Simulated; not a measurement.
# YbP: the cost of one run

Method: DFT PBE, scalar-relativistic, plane waves, PAW.

## Step 1: The starting structure

Symmetry: Fm-3m, No. 225, cubic system. The conventional cell has a = 5.614 Å, b = 5.614 Å, c = 5.614 Å, α = 90.00°, β = 90.00°, γ = 90.00°. Around Yb (site symmetry m-3m) lie 6 P at 2.81 Å. P (site symmetry m-3m) is surrounded by 6 Yb at 2.81 Å.

Coordinates:

```cif
data_structure
_symmetry_space_group_name_H-M 'Fm-3m'
_symmetry_Int_Tables_number 225
_cell_length_a 5.6136
_cell_length_b 5.6136
_cell_length_c 5.6136
_cell_angle_alpha 90.000
_cell_angle_beta 90.000
_cell_angle_gamma 90.000
_cell_volume 176.90
loop_
_atom_site_label
_atom_site_type_symbol
_atom_site_symmetry_multiplicity
_atom_site_Wyckoff_symbol
_atom_site_fract_x
_atom_site_fract_y
_atom_site_fract_z
_atom_site_occupancy
Yb1 Yb 4 b 0.50000 0.00000 0.00000 1
P1 P 4 a 0.00000 0.00000 0.00000 1
```

This cell comes from an earlier session at PBE: 22.112 Å³/atom at -0.01 GPa, on a 10×10×10 mesh.

## Step 2: Ferromagnetic, larger cell

input.yaml reads:

```yaml
crystal:
  lattice:
    - [0.0, 2.8067924125, -2.8067924125]
    - [0.0, 2.8067924125, 2.8067924125]
    - [5.613584825, 0.0, 0.0]
  atoms:
    - { symbol: Yb, position: [0.0, 1.0, 0.5], spin: 1.0 }
    - { symbol: P, position: [0.0, 0.0, 0.0] }
    - { symbol: Yb, position: [0.5, 1.5, 1.0], spin: 1.0 }
    - { symbol: P, position: [0.5, 0.5, 0.5] }
basis:
  ecutwfc: 420
  ecutrho_ratio: 4
kpoints:
  mp_grid: { grid: [8, 8, 6] }
hamiltonian:
  xc: pbe
scf:
  occupations: { method: gaussian, width: 0.05 }
  lower_state_search: "off"
output:
  forces: true
  stress: true
  eigenvalues: true
  populations: true
magnetization:
  spin_polarized: true
```

On the command line:

```
> dft run input.yaml --threads 2 --pin off --max-ram 5120MiB --backend cpu --events-out ev --progress --plain --runs-dir out
```

Q: Estimate wall time and peak memory on 2 threads of Arm Neoverse V1, shared host.

About 34 s, with a peak of 0.55 GiB.
